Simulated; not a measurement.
**LiBiSe2 (I-III-VI2 or I-V-VI2 ordering on rocksalt lattice): optics runs under varied settings**

Aim: run 4 optics inputs for LiBiSe2 (I-III-VI2 or I-V-VI2 ordering on rocksalt lattice) as typed, and read from each log whether it ends well.

Method: plane waves, PAW; the settings change from run to run, as each input shows.

### Step 1. The structure to begin with

The structure is trigonal, space group R-3m (No. 166). The conventional cell has a = 4.120 Å, b = 4.120 Å, c = 19.840 Å, α = 90.00°, β = 90.00°, γ = 120.00°. Li (site symmetry -3m) has 6 Se at 2.85 Å as nearest neighbours. Bi (site symmetry -3m) has 6 Se at 2.95 Å as nearest neighbours. Se (site symmetry 3m) is surrounded by 3 Li at 2.85 Å and 3 Bi at 2.95 Å.

Coordinates:

```cif
data_structure
_symmetry_space_group_name_H-M 'P 1'
_symmetry_Int_Tables_number 1
_cell_length_a 7.0281
_cell_length_b 7.0281
_cell_length_c 7.0281
_cell_angle_alpha 34.087
_cell_angle_beta 34.087
_cell_angle_gamma 34.087
_cell_volume 97.21
loop_
_atom_site_label
_atom_site_type_symbol
_atom_site_fract_x
_atom_site_fract_y
_atom_site_fract_z
_atom_site_occupancy
Li1 Li 0.00000 0.00000 0.00000 1
Bi1 Bi 0.50000 0.50000 0.50000 1
Se1 Se 0.25433 0.25433 0.25433 1
Se2 Se 0.74567 0.74567 0.74567 1
```

Cell and atoms come from an earlier r2SCAN relaxation. No run includes spin-orbit coupling, which matters for Bi.

For scale, an earlier run with the standard settings (PBE, 6×6×6, gaussian width 0.1 eV, scissors 0 eV) gave ε∞ 14.52 (xx, yy), 13.48 (zz); tallest peak of ε₂: 39.0 at 3.05 eV.

### Step 2. Input 1

Input file input.yaml:

```yaml
crystal:
  lattice:
    - [2.0599089233, 1.1892889714, 6.6134011388]
    - [-2.0599089233, 1.1892889714, 6.6134011388]
    - [0.0, -2.3785779428, 6.6134011388]
  atoms:
    - { symbol: Li, position: [1.0, 0.0, 0.0] }
    - { symbol: Bi, position: [0.5, 0.5, 0.5] }
    - { symbol: Se, position: [0.2543314319, 0.2543314319, 0.2543314319] }
    - { symbol: Se, position: [0.7456685681, 0.7456685681, 0.7456685681] }
kpoints:
  mp_grid: { grid: [1, 1, 1] }
hamiltonian:
  xc: pbesol
scf:
  occupations: { method: fixed }
output:
  optics:
    e_range: [2, 15]
    de: 0.2
    sigma: 0.4
    scissors: 0
    scheme: gaussian
    bands: { spectra_wanted_up_to: 15 }
```

On the command line:

```bash
$ dft run input.yaml --threads 4 --pin off --max-ram 3686MiB --backend cpu --events-out ev --progress --plain --runs-dir out
```

Output:

```text
Warning: RAYON_NUM_THREADS=4 ignored (pool sized by the plan → 4); use --threads N
basis.fft_grid_basis auto: the FFT boxes are laid along the combinations [[1, 0, -1], [0, 1, -1], [0, 0, 1]] of the cell's own vectors, 4.120, 4.120 and 7.028 Å long. The dense box has 30×30×48 points. Along the cell's own vectors, as sized, it would have 48×48×48, 2.56 times as many. Of the 12 symmetry operations that the crystal satisfies within crystal.symmetry.tolerance (time reversal apart; of a slab, those that keep its plane) the dense box along the cell's own vectors carries 12, and the one as laid loses 8 of those. basis.fft_grid_basis: typed keeps the cell's own vectors: state it where this run's energies or levels are differenced outside the engine with another run's, or held beside a run that keeps those vectors.
Engine: dft, aarch64-unknown-linux-gnu
Pseudopotentials: kind: paw
Pseudopotential: Li, paw, valence charge 3, recommended cutoff 420 eV (normal), Li.paw
Pseudopotential: Bi, paw, valence charge 15, recommended cutoff 420 eV (normal), Bi.paw
Pseudopotential: Se, paw, valence charge 16, recommended cutoff 420 eV (normal), Se.paw
Functional definition: PBEsol
  exchange = pbesol_x
  correlation = pbesol_c
Crystal: 4 atoms, lattice volume = 97.210 Å³
Basis set: ecut = 420 eV, 1889 PW (Γ), FFT grids on a1−a3, a2−a3, a3
Bands: 30, of which v1, the nominal top of the filled ones, is band 25 counted from 1 (24 counted from 0)
Symmetry: 12 space group operations
Space group: R-3m (ITA 166), of the structure as read, at distance tolerance 4.6e-5 Å
k-points: 1
Non-local potential: Li, projectors of the file, l = 0: 3, l = 1: 2, l = 2: 1
Non-local potential: Bi, projectors of the file, l = 0: 2, l = 1: 2, l = 2: 2, l = 3: 2
Non-local potential: Se, projectors of the file, l = 0: 2, l = 1: 2, l = 2: 3, l = 3: 1
PAW form: soft (Blöchl's): semilocal exchange-correlation on the pseudo side does not see the compensation charge
PAW frozen core: Bi, regenerated for the run's functional, and the local potential with it (the file was generated under x = pbe(κ = 0.804, μ = 0.2195149727645171), c = pbe(β = 0.06672455060314922))
PAW frozen core: Se, regenerated for the run's functional, and the local potential with it (the file was generated under x = pbe(κ = 0.804, μ = 0.2195149727645171), c = pbe(β = 0.06672455060314922))
PAW one-centre angular grid: Li, 110 points (default); XC on 64 Gauss nodes
PAW one-centre angular grid: Bi, 590 points (default); XC on 64 Gauss nodes
PAW one-centre angular grid: Se, 590 points (default); XC on 64 Gauss nodes
Initial density: superposition of atomic densities (neutral atoms: chi_scale 0, normalization atom), corrected by the library's trained network
Initial wavefunctions: pseudopotential atomic-orbital guess
Functional: x = pbesol(κ = 0.804, μ = 0.12345679012345678), c = pbesol(β = 0.046)
SCF iter   1: F=—  HF=-23285.313614 eV  |F-HF|=—  |Δ(HF+E_count)|=         —  Δρ=3.12e-2  dr2=1.64e0  ethr=1.77e-3  ⟨swp⟩=4.0  Hψ=102  notcnv=0  defer=2
preconditioner: auto → Resta (q_TF=auto, 2.442 Å⁻¹)  ε∞=4.6  [insulator: Δε(μ)=2.163 eV  Ē_g=8.369 eV  n_scr=28 (ndim 8)  ℏωp=16.0 eV  f_vac=0.003  ε∞_Penn≈4.6]
SCF iter   2: F=—  HF=-23284.987464 eV  |F-HF|=—  |Δ(HF+E_count)|=   3.26e-1  Δρ=1.49e-2  dr2=3.86e-1  ethr=1.77e-3  ⟨swp⟩=2.0  Hψ=47  notcnv=0  defer=2
SCF iter   3: F=—  HF=-23284.936541 eV  |F-HF|=—  |Δ(HF+E_count)|=   5.09e-2  Δρ=8.01e-3  dr2=1.25e-1  ethr=7.72e-4  ⟨swp⟩=3.0  Hψ=50  notcnv=0  defer=2
SCF iter   4: F=—  HF=-23284.951717 eV  |F-HF|=—  |Δ(HF+E_count)|=   1.52e-2  Δρ=1.92e-3  dr2=5.61e-3  ethr=2.50e-4  ⟨swp⟩=2.0  Hψ=41  notcnv=0  defer=2
SCF iter   5: F=—  HF=-23284.959016 eV  |F-HF|=—  |Δ(HF+E_count)|=   7.30e-3  Δρ=4.80e-4  dr2=3.78e-4  ethr=1.12e-5  ⟨swp⟩=2.0  Hψ=56  notcnv=0  defer=2
SCF iter   6: F=—  HF=-23284.959649 eV  |F-HF|=—  |Δ(HF+E_count)|=   6.33e-4  Δρ=1.60e-4  dr2=4.35e-5  ethr=7.56e-7  ⟨swp⟩=2.0  Hψ=56  notcnv=0  defer=2
SCF iter   7: F=—  HF=-23284.959692 eV  |F-HF|=—  |Δ(HF+E_count)|=   4.31e-5  Δρ=6.39e-5  dr2=5.05e-6  ethr=8.69e-8  ⟨swp⟩=2.0  Hψ=54  notcnv=0  defer=2
SCF iter   8: F=—  HF=-23284.959667 eV  |F-HF|=—  |Δ(HF+E_count)|=   2.52e-5  Δρ=1.46e-5  dr2=2.74e-7  ethr=1.01e-8  ⟨swp⟩=2.0  Hψ=38  notcnv=0  defer=2
SCF iter   9: F=—  HF=-23284.959679 eV  |F-HF|=—  |Δ(HF+E_count)|=   1.25e-5  Δρ=3.73e-6  dr2=1.67e-8  ethr=5.48e-10  ⟨swp⟩=2.0  Hψ=42  notcnv=0  defer=1
SCF iter  10: F=—  HF=-23284.959679 eV  |F-HF|=—  |Δ(HF+E_count)|=   1.69e-8  Δρ=8.65e-7  dr2=6.64e-10  ethr=3.34e-11  ⟨swp⟩=2.0  Hψ=43  notcnv=0  defer=1
SCF iter  11: F=—  HF=-23284.959679 eV  |F-HF|=—  |Δ(HF+E_count)|=   1.16e-9  Δρ=2.11e-7  dr2=8.70e-11  ethr=1.33e-12  ⟨swp⟩=2.0  Hψ=41  notcnv=0  defer=1
SCF iter  12: F=-23284.959679 eV  HF=-23284.959679 eV  |F-HF|=3.64e-12  |Δ(HF+E_count)|=  4.73e-11  Δρ=6.40e-8  dr2=4.85e-12  ethr=1.00e-12  ⟨swp⟩=9.0  Hψ=120  notcnv=0
SCF 1 converged in 12 iterations: F = -23284.959679 eV  dr2 = 4.85e-12
NSCF: frozen V_eff on 1 k-points
Optics k sum: 0 of 1 k-points
[...]
NSCF: frozen V_eff on 1 k-points
Optics k sum: 0 of 1 k-points
[...]
WARN: output.optics: on 33 of the rows wanted, those up to 15.000 eV, the energy-loss function is not bounded in the bands left out, and is left empty along some axis. In full: what the bands over the 69 summed would add to eps1, eps2 and the energy-loss function is held between a lower and an upper bound (7 Lanczos steps). eps1, eps2 and their loss function (loss_summed_bands) are given on every row as the summed bands alone make them. Along an axis, on a row where the two bounds hold the loss function to about 1 % of the greater of itself and 0.5 % of |1/eps|, its cell (loss_completed) is given, with the completed eps1 and eps2 that it is formed of (a cell that is left empty reads nan in the table and null in the record). The two bounds hold it so along every axis on 33 of the 66 rows up to 15.000 eV; on the other 33, the lowest at 6.400 eV, those cells are left empty along some axis; the steps ended with no row wanted left that a further step could bound, as where the summed bands' own error is too great, or, of a sum inside the cells of its k-points, where these part, or are assumed to part, too far in what the bands left out add (a denser output.optics.nscf_kmesh narrows that). The run works to bound the rows up to 15.000 eV and no higher ones: a peak of the loss function over that energy may be left empty with no warning. To have the run work for it, set output.optics.bands.spectra_wanted_up_to to a higher energy. To bound the rows up to 15.000 eV, whichever of them the table shows (the first pass's bands fell short of that, or broke a premise of the two bounds), the run solved the spectra's band pass at 62 and 69 bands: the last count reaches them. perfect_screening_sum, loss_f_sum_n_eff and, beside carriers, perfect_screening_limit are those of loss_summed_bands: over the bounded function the two sums would run over rows that are not all bounded, and lack what the bands left out lay past the top of the energy grid. Bounded is said of the bands left out alone, which are those that the basis at basis.ecutwfc holds: it says nothing of that cutoff, of the k-point mesh, of what the sum inside its cells errs by (eps2_relative_error), of the factors of all_electron_strengths, nor of how far the SCF is converged. The bands left out are taken at the k-points, and what their mean over the points' cells stands off that by is in neither bound: what is assumed of it, which the test of a row counts in, is 0.49 % of |eps| at the most among the values given; a lone k-point or star has no spread of its own, and two or three are taken to part by no less than one; an output.optics.nscf_kmesh whose points fall into four stars or more gives its own (unshifted, two points a side of a simple cubic cell, which gave two of 64 atoms their empty rows back, and three of a face- or body-centred one)
SCF converged after 12 iterations
Free energy (F): -23284.959679 eV
Harris-Foulkes:  -23284.959679 eV  (|F-HF|=3.64e-12)
Internal energy: -23284.959679 eV  (E = F + TS)
E sigma→0 (E₀):  -23284.959679 eV
Fermi energy:    7.299624 eV
--- Per-component energies (eV) ---
  E_band       = -917.519462
  E_kinetic    = 583.703894
  E_local      = -6833.811895  (includes V_loc(G=0)·N_el)
  E_nonlocal   = -658.075366
  E_hartree    = 3104.657497
  E_xc         = -373.603385
  E_vxc        = -361.556112  (∫ρ·V_xc dr)
  E_paw        = -14261.326952  (= ΣΔE_a)
  E_vpaw       = 142.906564  (= ΣTr[D̂ρ^β])
  E_aug_tail   = -0.001565  (compensation charges beyond the density's cutoff)
  E_ewald      = -4848.608559
  E_core_change = 2.106653  (= ΣΔE_core)
  E_smearing   = -0.000000  (= −TS)
  E_closure    = -0.000000  (closes the sum)
  Σ components = -23284.959679   (vs F -23284.959679, Δ=0.00e0)
--- Band table (eV) ---
  k-point 0: bands = ["-38.4206", "-37.7437", "-37.7436", "-37.7055", "-37.7055", "-37.7053", "-37.7053", "-37.6018", "-37.6018", "-37.6018", "-37.6018", "-14.9589", "-14.9589", "-14.8784", "-14.8566", "-14.8566", "-5.7365", "-3.7061", "-1.0474", "6.2671", "6.8277", "6.8277", "6.8546", "7.2996", "7.2996", "9.3365", "9.9577", "9.9577", "13.5441", "15.0086"]
```

Run time: 14 s. Hardware: 4 threads of Arm Neoverse V1, shared host; peak memory 0.53 GiB.

From the head of optics.tsv:

```
# eps_inf(xx yy zz) = 19.445233 19.445233 17.930795
# eps_inf_bands = all
# eps_inf_summed_bands(xx yy zz) = 19.395607 19.395607 17.888074
# eps_inf_completed(xx yy zz) = 19.445233 19.445233 17.930795
# eps2_relative_error = 0.0592
# eps_inf_relative_error = 1.8655
# f_sum_n_eff(xx yy zz) = 28.343892 28.343892 28.125873 of n_electrons = 50.000000
# n_bands = 69
# n_bands_set_by = photon_energy
# valid_up_to_ev = 15.765168
# least_direct_gap_ev = 2.036870e0 at k(fractional) = 0.000000 0.000000 0.000000, k_point = 0, channel = 0, bands = 24 25 (counted from 0)
```

The dielectric function from optics.tsv (yy equals xx), one row in 3:

```csv
E (eV),ε₂ xx,ε₂ zz,ε₁ xx,ε₁ zz
2.00,24.09,12.87,31.55,32.31
2.60,37.42,37.66,8.98,21.86
3.20,25.09,32.34,-8.47,-8.46
3.80,13.66,14.81,-10.90,-11.65
4.40,5.69,7.76,-8.56,-9.01
5.00,2.56,3.43,-3.86,-5.61
5.60,4.02,3.51,-1.17,-2.51
6.20,3.11,2.46,-1.56,-1.73
6.80,3.82,3.77,0.29,0.17
7.40,5.02,4.60,-1.03,-1.11
8.00,3.92,3.95,-2.15,-1.77
8.60,2.96,3.22,-2.08,-2.11
9.20,2.34,2.40,-2.00,-2.15
9.80,1.67,1.72,-1.80,-1.90
10.40,1.25,1.29,-1.35,-1.49
11.00,1.11,1.05,-1.02,-1.19
11.60,1.01,0.89,-0.79,-0.86
12.20,0.95,0.86,-0.69,-0.69
12.80,0.80,0.77,-0.60,-0.58
13.40,0.68,0.67,-0.47,-0.45
14.00,0.60,0.60,-0.34,-0.36
14.60,0.54,0.53,-0.25,-0.24
```

Tallest peaks of ε₂ (mean of the periodic axes): 37.5 at 2.60 eV. The program's own estimate of the error of ε₂ is over 5 %, so the mesh doesn't settle this spectrum.

What is wrong: No error, yet the numbers are spoiled by the input. The mesh is a single k point. To mend it, use a mesh like that of the sound run.

### Step 3. Input 2

input.yaml: that of step 2 with these lines changed.

```diff
@@ -11,5 +11,5 @@
 kpoints:
-  mp_grid: { grid: [1, 1, 1] }
+  mp_grid: { grid: [4, 4, 4] }
 hamiltonian:
-  xc: pbesol
+  xc: pbe
 scf:
@@ -18,7 +18,7 @@
   optics:
-    e_range: [2, 15]
+    e_range: [0, 30]
     de: 0.2
     sigma: 0.4
-    scissors: 0
-    scheme: gaussian
-    bands: { spectra_wanted_up_to: 15 }
+    scissors: 1.5
+    scheme: fermi_dirac
+    bands: auto
```

On the command line:

```bash
$ dft run input.yaml --threads 4 --pin off --max-ram 3686MiB --backend cpu --events-out ev --progress --plain --runs-dir out
```

Output:

```text
Warning: RAYON_NUM_THREADS=4 ignored (pool sized by the plan → 4); use --threads N
basis.fft_grid_basis auto: the FFT boxes are laid along the combinations [[1, 0, -1], [0, 1, -1], [0, 0, 1]] of the cell's own vectors, 4.120, 4.120 and 7.028 Å long. The dense box has 30×30×48 points. Along the cell's own vectors, as sized, it would have 48×48×48, 2.56 times as many. Of the 12 symmetry operations that the crystal satisfies within crystal.symmetry.tolerance (time reversal apart; of a slab, those that keep its plane) the dense box along the cell's own vectors carries 12, and the one as laid loses 8 of those. basis.fft_grid_basis: typed keeps the cell's own vectors: state it where this run's energies or levels are differenced outside the engine with another run's, or held beside a run that keeps those vectors.
[... 5 set-up lines as earlier in the session ...]
Functional definition: PBE
  parameter kappa = 0.804
  parameter beta = 0.06672455060314922
  exchange = pbe_x(kappa = kappa, mu = beta*pi^2/3)
  correlation = pbe_c(beta = beta)
Crystal: 4 atoms, lattice volume = 97.210 Å³
Basis set: ecut = 420 eV, 1889 PW (Γ), FFT grids on a1−a3, a2−a3, a3
Bands: 30, of which v1, the nominal top of the filled ones, is band 25 counted from 1 (24 counted from 0)
[... 2 set-up lines as earlier in the session ...]
k-points: 13 of 64
[... 9 set-up lines as earlier in the session ...]
Functional: x = pbe(κ = 0.804, μ = 0.2195149727645171), c = pbe(β = 0.06672455060314922)
SCF iter   1: F=—  HF=-23542.277671 eV  |F-HF|=—  |Δ(HF+E_count)|=         —  Δρ=9.32e-4  dr2=2.52e-3  ethr=1.77e-3  ⟨swp⟩=4.2  Hψ=1345  notcnv=0  defer=32
preconditioner: auto → Resta (q_TF=auto, 2.442 Å⁻¹)  ε∞=3.9  [insulator: Δε(μ)=1.045 eV  Ē_g=9.365 eV  n_scr=28 (ndim 8)  ℏωp=16.0 eV  f_vac=0.003  ε∞_Penn≈3.9]
SCF iter   2: F=—  HF=-23542.275941 eV  |F-HF|=—  |Δ(HF+E_count)|=   1.73e-3  Δρ=4.46e-4  dr2=3.11e-4  ethr=5.05e-6  ⟨swp⟩=2.8  Hψ=825  notcnv=0  defer=36
SCF iter   3: F=—  HF=-23542.275966 eV  |F-HF|=—  |Δ(HF+E_count)|=   2.54e-5  Δρ=1.55e-4  dr2=2.42e-5  ethr=6.22e-7  ⟨swp⟩=2.5  Hψ=715  notcnv=0  defer=36
SCF iter   4: F=—  HF=-23542.275975 eV  |F-HF|=—  |Δ(HF+E_count)|=   8.89e-6  Δρ=6.97e-5  dr2=4.80e-6  ethr=4.85e-8  ⟨swp⟩=2.0  Hψ=702  notcnv=0  defer=22
SCF iter   5: F=—  HF=-23542.275993 eV  |F-HF|=—  |Δ(HF+E_count)|=   1.77e-5  Δρ=1.92e-5  dr2=5.50e-7  ethr=9.60e-9  ⟨swp⟩=2.0  Hψ=544  notcnv=0  defer=15
SCF iter   6: F=—  HF=-23542.275993 eV  |F-HF|=—  |Δ(HF+E_count)|=   2.32e-7  Δρ=6.77e-6  dr2=5.29e-8  ethr=1.10e-9  ⟨swp⟩=2.0  Hψ=476  notcnv=0  defer=15
SCF iter   7: F=—  HF=-23542.275993 eV  |F-HF|=—  |Δ(HF+E_count)|=   5.83e-8  Δρ=1.97e-6  dr2=4.17e-9  ethr=1.06e-10  ⟨swp⟩=2.0  Hψ=695  notcnv=0  defer=15
SCF iter   8: F=—  HF=-23542.275993 eV  |F-HF|=—  |Δ(HF+E_count)|=   5.18e-9  Δρ=3.61e-7  dr2=1.03e-10  ethr=8.34e-12  ⟨swp⟩=2.0  Hψ=542  notcnv=0  defer=15
SCF iter   9: F=-23542.275993 eV  HF=-23542.275993 eV  |F-HF|=3.64e-12  |Δ(HF+E_count)|=  1.49e-10  Δρ=6.64e-8  dr2=3.77e-12  ethr=1.00e-12  ⟨swp⟩=9.3  Hψ=1789  notcnv=0
SCF 1 converged in 9 iterations: F = -23542.275993 eV  dr2 = 3.77e-12
NSCF: frozen V_eff on 13 k-points
Optics k sum: 0 of 13 k-points
[...]
NSCF: frozen V_eff on 1 k-points
NSCF: frozen V_eff on 1 k-points
NSCF: frozen V_eff on 1 k-points
output.optics: what the bands over the 114 summed would add to eps1, eps2 and the energy-loss function is held between a lower and an upper bound (4 Lanczos steps). eps1, eps2 and their loss function (loss_summed_bands) are given on every row as the summed bands alone make them. Along an axis, on a row where the two bounds hold the loss function to about 1 % of the greater of itself and 0.5 % of |1/eps|, its cell (loss_completed) is given, with the completed eps1 and eps2 that it is formed of (a cell that is left empty reads nan in the table and null in the record). The two bounds hold it so along every axis on all 151 rows up to 30.000 eV. The run works to bound the rows up to 34.665 eV and no higher ones: a peak of the loss function over that energy may be left empty with no warning. To have the run work for it, set output.optics.bands.spectra_wanted_up_to to a higher energy. perfect_screening_sum, loss_f_sum_n_eff and, beside carriers, perfect_screening_limit are those of loss_summed_bands: over the bounded function the two sums would run over rows that are not all bounded, and lack what the bands left out lay past the top of the energy grid. Bounded is said of the bands left out alone, which are those that the basis at basis.ecutwfc holds: it says nothing of that cutoff, of the k-point mesh, of what the sum inside its cells errs by (eps2_relative_error), of the factors of all_electron_strengths, nor of how far the SCF is converged. The bands left out are taken at the k-points, and what their mean over the points' cells stands off that by is in neither bound: the run's estimate of it, which the test of a row counts in, is 0.07 % of |eps| at the most among the values given; where the mean stood off by over 0.5 % the points' spread read 0.1 to 3 times that
SCF converged after 9 iterations
Free energy (F): -23542.275993 eV
Harris-Foulkes:  -23542.275993 eV  (|F-HF|=3.64e-12)
Internal energy: -23542.275993 eV  (E = F + TS)
E sigma→0 (E₀):  -23542.275993 eV
Fermi energy:    7.623760 eV
--- Per-component energies (eV) ---
  E_band       = -969.119492
  E_kinetic    = 560.106789
  E_local      = -6775.734986  (includes V_loc(G=0)·N_el)
  E_nonlocal   = -663.057961
  E_hartree    = 3062.883925
  E_xc         = -371.993743
  E_vxc        = -356.220852  (∫ρ·V_xc dr)
  E_paw        = -14505.869926  (= ΣΔE_a)
  E_vpaw       = 140.021235  (= ΣTr[D̂ρ^β])
  E_aug_tail   = -0.001531  (compensation charges beyond the density's cutoff)
  E_ewald      = -4848.608559
  E_smearing   = -0.000000  (= −TS)
  E_closure    = -0.000000  (closes the sum)
  Σ components = -23542.275993   (vs F -23542.275993, Δ=0.00e0)
--- Band table (eV; the first three rows and the last of 13) ---
  k-point 0: bands = ["-39.1305", "-39.1305", "-39.1273", "-39.1273", "-39.1271", "-39.1271", "-39.1098", "-39.1098", "-39.1098", "-39.1098", "-38.2888", "-15.2278", "-15.2278", "-15.2275", "-15.2128", "-15.2128", "-6.1594", "-4.4562", "-1.4104", "5.8819", "6.3638", "6.3638", "6.3997", "6.7325", "6.7325", "9.0029", "9.8442", "9.8442", "13.3327", "14.8989"]
  k-point 1: bands = ["-39.1305", "-39.1304", "-39.1273", "-39.1273", "-39.1272", "-39.1271", "-39.1098", "-39.1098", "-39.1097", "-39.1097", "-38.2885", "-15.2359", "-15.2219", "-15.2175", "-15.2162", "-15.2110", "-5.6256", "-4.2697", "-1.7589", "3.9429", "4.6907", "5.5431", "6.3384", "6.4761", "7.1756", "9.7349", "10.5228", "10.7265", "13.2083", "14.1065"]
  k-point 2: bands = ["-39.1304", "-39.1304", "-39.1274", "-39.1273", "-39.1273", "-39.1272", "-39.1098", "-39.1098", "-39.1096", "-39.1096", "-38.2883", "-15.2463", "-15.2269", "-15.2180", "-15.2069", "-15.1984", "-4.5292", "-4.3863", "-2.5127", "3.1911", "4.3636", "5.0101", "5.2118", "6.1886", "6.5993", "9.5972", "11.1684", "11.5133", "12.8468", "14.7305"]
  k-point 12: bands = ["-39.1305", "-39.1305", "-39.1273", "-39.1273", "-39.1272", "-39.1272", "-39.1098", "-39.1098", "-39.1098", "-39.1098", "-38.2888", "-15.2278", "-15.2278", "-15.2274", "-15.2128", "-15.2128", "-6.0247", "-4.7782", "-1.0424", "4.8877", "6.2089", "6.2089", "6.8869", "6.8869", "7.6238", "8.6720", "10.0117", "10.0117", "12.6961", "14.2415"]
```

It took 28 s on 4 threads of Arm Neoverse V1, shared host; peak memory 0.89 GiB.

optics.tsv begins:

```
# eps_inf(xx yy zz) = 10.588137 10.588137 9.965899
# eps_inf_bands = all
# eps_inf_summed_bands(xx yy zz) = 10.569467 10.569467 9.947409
# eps_inf_completed(xx yy zz) = 10.588137 10.588137 9.965899
# eps2_relative_error = 0.0067
# eps_inf_relative_error = 0.0037
# f_sum_n_eff(xx yy zz) = 35.044431 35.044431 35.064895 of n_electrons = 50.000000
# n_bands = 114
# n_bands_set_by = photon_energy
# valid_up_to_ev = 43.224640
# least_direct_gap_ev = 1.048254e0 at k(fractional) = -0.500000 -0.500000 -0.500000, k_point = 12, channel = 0, bands = 24 25 (counted from 0)
```

The dielectric function from optics.tsv (yy equals xx), one row in 10 (narrow peaks fall between the rows):

```csv
E (eV),ε₂ xx,ε₂ zz,ε₁ xx,ε₁ zz
0.60,0.01,0.01,10.76,10.11
2.60,1.93,1.48,16.02,14.34
4.60,23.48,21.94,5.79,9.92
6.60,5.11,6.60,-5.47,-6.27
8.60,3.90,3.32,-0.72,-0.63
10.60,2.78,2.97,-2.05,-2.00
12.60,1.24,1.31,-1.22,-1.37
14.60,0.93,0.87,-0.73,-0.70
16.60,0.55,0.57,-0.34,-0.36
18.60,0.34,0.30,-0.05,-0.06
20.60,0.24,0.22,0.17,0.21
22.60,0.15,0.18,0.36,0.36
24.60,0.12,0.12,0.57,0.56
26.60,0.34,0.33,0.69,0.67
28.60,0.14,0.12,0.50,0.52
```

Tallest peaks of ε₂ (mean of the periodic axes): 23.0 at 4.60 eV, 4.2 at 9.20 eV.

(Part 1 of 2 ends here.)
